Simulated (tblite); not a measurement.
# C3H4BF (SMILES FBC1C=C1): a first try and a second

Aim: a structure relaxation of C3H4BF at IPEA1-xTB (GBSA dmso).

Program for the calculation: tblite 0.8.0.

5 further runs of the same task are left out: 5 set aside as unsound or not needed.

## Step 1: Starting point

C3H4BF: 9 atoms, total charge 0, spin state singlet. SMILES: `FBC1C=C1`. The B2–C3 distance was set to 2.774 Å, away from the relaxed value. At this shape a bond of the SMILES string is far longer than usual. The run starts from this shape.

Bond lengths: F1–B2 1.325 Å, C3–C4 1.536 Å, C3–C5 1.535 Å, C4–C5 1.285 Å, B2–H6 1.175 Å, C3–H7 1.090 Å, C4–H8 1.060 Å, C5–H9 1.060 Å. Angles: C3–C4–C5 65.2°, C4–C3–C5 49.5°, C3–C5–C4 65.3°, F1–B2–H6 116.2°, C3–C4–H8 141.1°, C5–C4–H8 153.7°, C4–C3–H7 115.3°, C5–C3–H7 115.3°, C3–C5–H9 141.4°, C4–C5–H9 153.3°. A long bond or contact: B2–C3 2.774 Å.

## Step 2: First attempt

Contents of xtb_job.py:

```python
import json
import numpy as np
from tblite.interface import Calculator
from scipy.optimize import minimize

symbols = ["F", "B", "C", "C", "C", "H", "H", "H", "H"]
numbers = np.array([9, 5, 6, 6, 6, 1, 1, 1, 1])
positions = np.array([
    [-1.716194, 2.137462, -1.798484],
    [-0.415274, 1.887292, -1.780074],
    [0.548640, -0.051120, -0.045570],
    [-0.336830, -1.235690, 0.368530],
    [-0.174310, -0.341400, 1.276500],
    [0.244816, 2.514752, -2.522114],
    [1.621280, -0.247580, -0.043880],
    [-0.728380, -2.144690, -0.010870],
    [-0.329140, 0.065860, 2.242970],
]) / 0.5291772  # angstrom to bohr

xtb = Calculator("GFN3-xTB", numbers, positions, charge=0, uhf=0)
xtb.set("verbosity", 0)
xtb.set("max-iter", 50)
xtb.add("gbsa-solvation", "dmso")
last, frames, energies, grads = [None], [], [], []

def fun(x):
    xtb.update(x.reshape(-1, 3))
    last[0] = xtb.singlepoint(last[0])
    return float(last[0].get('energy')), last[0].get('gradient').ravel()

def show(x):
    e, g = fun(x)
    frames.append(x.reshape(-1, 3).tolist())
    energies.append(e)
    grads.append(g.reshape(-1, 3).tolist())
    print(f"{len(energies) - 1:4d} {e:16.9f} {np.abs(g).max():12.3e} {np.linalg.norm(g):12.3e}")

print("step      energy/Eh       max grad     grad norm")
show(positions.ravel())
opt = minimize(fun, positions.ravel(), jac=True, method="L-BFGS-B", callback=show, options={"gtol": 0.0001, "maxiter": 30})
print("converged:", opt.success, "-", opt.message)
fun(opt.x)
result = last[0]
final = opt.x.reshape(-1, 3)
print("final geometry (angstrom)")
for s, p in zip(symbols, final * 0.529177210903):
    print(f"{s:<2} {p[0]:12.6f} {p[1]:12.6f} {p[2]:12.6f}")
print(f"Energy: {result.get('energy') * 2625.4996:.8f} kJ/mol")
eps = np.atleast_2d(result.get("orbital-energies")) * 27.211386
occ = np.atleast_2d(result.get("orbital-occupations"))
filled = occ.sum(axis=0) if eps.shape[0] == 1 else occ[0]
homo = np.nonzero(filled > 0.5)[0].max()
print("  MO   occupation   energy/eV")
for i in range(max(0, homo - 4), min(eps.shape[1], homo + 5)):
    print(f"{i + 1:4d} {filled[i]:10.4f} {eps[0, i]:12.4f}")
mu = result.get("dipole") * 2.541746
print(f"|mu|: {np.linalg.norm(mu):.4f} D, components " + " ".join(f"{c:.4f}" for c in mu))
q = result.get("charges")
print("Charges:", " ".join(f"{s}{i + 1}={c:+.4f}" for i, (s, c) in enumerate(zip(symbols, q))))
out = {k: np.asarray(result.get(k)).tolist() for k in ("energy", "gradient", "charges", "dipole", "orbital-energies", "orbital-occupations")}
out.update(symbols=symbols, positions=(positions * 0.529177210903).tolist(), final=final.tolist(), frames=frames, step_energies=energies, grads=grads, success=bool(opt.success))
json.dump(out, open("results.json", "w"))
```

The run is started by

```
$ python xtb_job.py
```

Standard output:

```text
tblite.exceptions.TBLiteValueError: Method 'GFN3-xTB' is not available for this calculator
```

Run time: 0.56 s. Hardware: 1 thread of Intel Xeon Platinum 8259CL at 2.50GHz (Skylake/Cascade Lake), shared host.

## Step 3: What went wrong

The program refused the input.

The log says `tblite.exceptions.TBLiteValueError: Method 'GFN3-xTB' is not available for this calculator`. What is wrong: the keyword for the method is given a word that it doesn't take.

## Step 4: The mended input

Contents of xtb_job.py:

```python
# IPEA1-xTB geometry optimisation
import json
import numpy as np
from tblite.interface import Calculator
from tblite.interface import symbols_to_numbers
from scipy.optimize import minimize

geometry = """
F     -1.716194     2.137462    -1.798484
B     -0.415274     1.887292    -1.780074
C      0.548640    -0.051120    -0.045570
C     -0.336830    -1.235690     0.368530
C     -0.174310    -0.341400     1.276500
H      0.244816     2.514752    -2.522114
H      1.621280    -0.247580    -0.043880
H     -0.728380    -2.144690    -0.010870
H     -0.329140     0.065860     2.242970
"""
lines = [l.split() for l in geometry.strip().splitlines()]
symbols = [l[0] for l in lines]
numbers = np.array(symbols_to_numbers(symbols))
positions = np.array([l[1:4] for l in lines], float) / 0.52917721

calc = Calculator("IPEA1-xTB", numbers, positions, charge=0, uhf=0)
calc.set("verbosity", 0)
calc.add("gbsa-solvation", "dmso")
last, frames, energies, grads = [None], [], [], []

def fun(x):
    calc.update(x.reshape(-1, 3))
    last[0] = calc.singlepoint(last[0])
    return float(last[0].get('energy')), last[0].get('gradient').ravel()

def show(x):
    e, g = fun(x)
    frames.append(x.reshape(-1, 3).tolist())
    energies.append(e)
    grads.append(g.reshape(-1, 3).tolist())
    print(f"{len(energies) - 1:4d} {e:16.9f} {np.abs(g).max():12.3e} {np.linalg.norm(g):12.3e}")

print("step      energy/Eh       max grad     grad norm")
show(positions.ravel())
opt = minimize(fun, positions.ravel(), jac=True, method="L-BFGS-B", callback=show, options={"gtol": 0.0001, "maxiter": 200})
print("converged:", opt.success, "-", opt.message)
fun(opt.x)
wfn = last[0]
final = opt.x.reshape(-1, 3)
print("final geometry (angstrom)")
for s, p in zip(symbols, final * 0.529177210903):
    print(f"{s:<2} {p[0]:12.6f} {p[1]:12.6f} {p[2]:12.6f}")
print(f"E(total): {wfn.get('energy') * 27.211386:.8f} eV")
eps = np.atleast_2d(wfn.get("orbital-energies")) * 27.211386
occ = np.atleast_2d(wfn.get("orbital-occupations"))
filled = occ.sum(axis=0) if eps.shape[0] == 1 else occ[0]
homo = np.nonzero(filled > 0.5)[0].max()
print(f"HOMO {eps[0, homo]:.4f} eV")
if homo + 1 < eps.shape[1]:
    print(f"LUMO {eps[0, homo + 1]:.4f} eV, gap {eps[0, homo + 1] - eps[0, homo]:.4f} eV")
mu = wfn.get("dipole") * 2.541746
print(f"|mu|: {np.linalg.norm(mu):.4f} D, components " + " ".join(f"{c:.4f}" for c in mu))
q = wfn.get("charges")
print("Charges:", " ".join(f"{s}{i + 1}={c:+.4f}" for i, (s, c) in enumerate(zip(symbols, q))))
out = {k: np.asarray(wfn.get(k)).tolist() for k in ("energy", "gradient", "charges", "dipole", "orbital-energies", "orbital-occupations")}
out.update(symbols=symbols, positions=(positions * 0.529177210903).tolist(), final=final.tolist(), frames=frames, step_energies=energies, grads=grads, success=bool(opt.success))
json.dump(out, open("results.json", "w"))
```

The run is started by

```
$ python xtb_job.py
```

Standard output:

```text
step      energy/Eh       max grad     grad norm
   0    -16.171513963    5.329e-02    1.175e-01
   1    -16.183055362    4.529e-02    9.891e-02
   2    -16.188273675    3.742e-02    9.597e-02
   3    -16.193556800    3.303e-02    8.578e-02
   4    -16.220947941    9.755e-02    1.684e-01
   5    -16.250259065    1.747e-01    3.144e-01
   6    -16.291985271    8.731e-02    1.873e-01
   7    -16.331314028    1.157e-01    1.886e-01
   8    -16.358174008    7.868e-02    1.489e-01
   9    -16.377004244    3.608e-02    6.408e-02
  10    -16.382805915    1.876e-02    5.210e-02
  11    -16.385289758    1.479e-02    2.697e-02
  12    -16.386570634    9.215e-03    2.397e-02
  13    -16.387933855    1.767e-02    4.083e-02
  14    -16.389084986    1.418e-02    3.723e-02
  15    -16.389834122    8.809e-03    1.884e-02
  16    -16.390375121    6.672e-03    1.469e-02
  17    -16.390734534    6.123e-03    1.443e-02
  18    -16.391451826    7.533e-03    1.813e-02
  19    -16.391771789    9.873e-03    1.248e-02
  20    -16.391949557    6.290e-03    8.951e-03
  21    -16.392302929    4.979e-03    9.286e-03
  22    -16.392579737    7.406e-03    1.275e-02
  23    -16.392751717    4.738e-03    8.964e-03
  24    -16.392829188    9.325e-04    2.122e-03
  25    -16.392833689    3.408e-04    9.024e-04
  26    -16.392834183    1.440e-04    3.736e-04
  27    -16.392834283    7.940e-05    1.983e-04
converged: True - CONVERGENCE: NORM OF PROJECTED GRADIENT <= PGTOL
final geometry (angstrom)
F     -1.536741     1.483451    -1.184879
B     -0.204610     1.309631    -1.251840
C      0.418803     0.264782    -0.334335
C     -0.430129    -0.957770     0.109660
C     -0.267791    -0.063147     1.019666
H      0.360627     2.003082    -2.036568
H      1.496375     0.083952    -0.348954
H     -0.763258    -1.886833    -0.279305
H     -0.358670     0.347738     1.993562
E(total): -446.07174131 eV
HOMO -11.7954 eV
LUMO -6.5146 eV, gap 5.2808 eV
|mu|: 3.5849 D, components 1.2422 -2.5058 2.2427
Charges: F1=-0.1838 B2=+0.0281 C3=-0.0518 C4=+0.0014 C5=+0.0014 H6=-0.0344 H7=+0.0409 H8=+0.0991 H9=+0.0991
```

Wall time 1.2 s (1 thread of Intel Xeon Platinum 8259CL at 2.50GHz (Skylake/Cascade Lake), shared host).

Step by step:

| step | energy from the first frame kept (eV) | largest force (eV/Å) |
| --- | --- | --- |
| 0 | 0.0000 | 3.0972 |
| 2 | -0.4561 | 3.0297 |
| 4 | -1.3452 | 5.8232 |
| 6 | -3.2782 | 5.4095 |
| 8 | -5.0793 | 5.8533 |
| 10 | -5.7495 | 1.5625 |
| 12 | -5.8520 | 0.5765 |
| 14 | -5.9204 | 0.8743 |
| 16 | -5.9555 | 0.4990 |
| 18 | -5.9848 | 0.5474 |
| 20 | -5.9984 | 0.3299 |
| 22 | -6.0155 | 0.4575 |
| 24 | -6.0223 | 0.0538 |
| 26 | -6.0224 | 0.0090 |
| 27 | -6.0224 | 0.0050 |

After the run. Bond lengths: F1–B2 1.345 Å, B2–C3 1.524 Å, C3–C4 1.553 Å, C3–C5 1.553 Å, C4–C5 1.286 Å, B2–H6 1.190 Å, C3–H7 1.093 Å, C4–H8 1.061 Å, C5–H9 1.061 Å. Some angles: F1–B2–C3 117.6°, B2–C3–C4 119.2°, B2–C3–C5 119.3°, C4–C3–C5 48.9°, C3–C4–C5 65.5°, C3–C5–C4 65.5°, F1–B2–H6 115.3°, C3–B2–H6 127.0°, B2–C3–H7 120.6°, C4–C3–H7 114.4°.

## Step 5: Summary of results

At IPEA1-xTB (GBSA dmso):

```
               quantity         value
total energy at the end  -16.39283 Eh
          dipole moment        3.58 D
            HOMO energy     -11.80 eV
            LUMO energy      -6.51 eV
          HOMO–LUMO gap       5.28 eV
```

What this shows: The optimisation took 27 steps and changed the energy by -6.022 eV. Bonds broke or formed on the way. Mulliken charges run from -0.18 on F1 to +0.10 on H8.
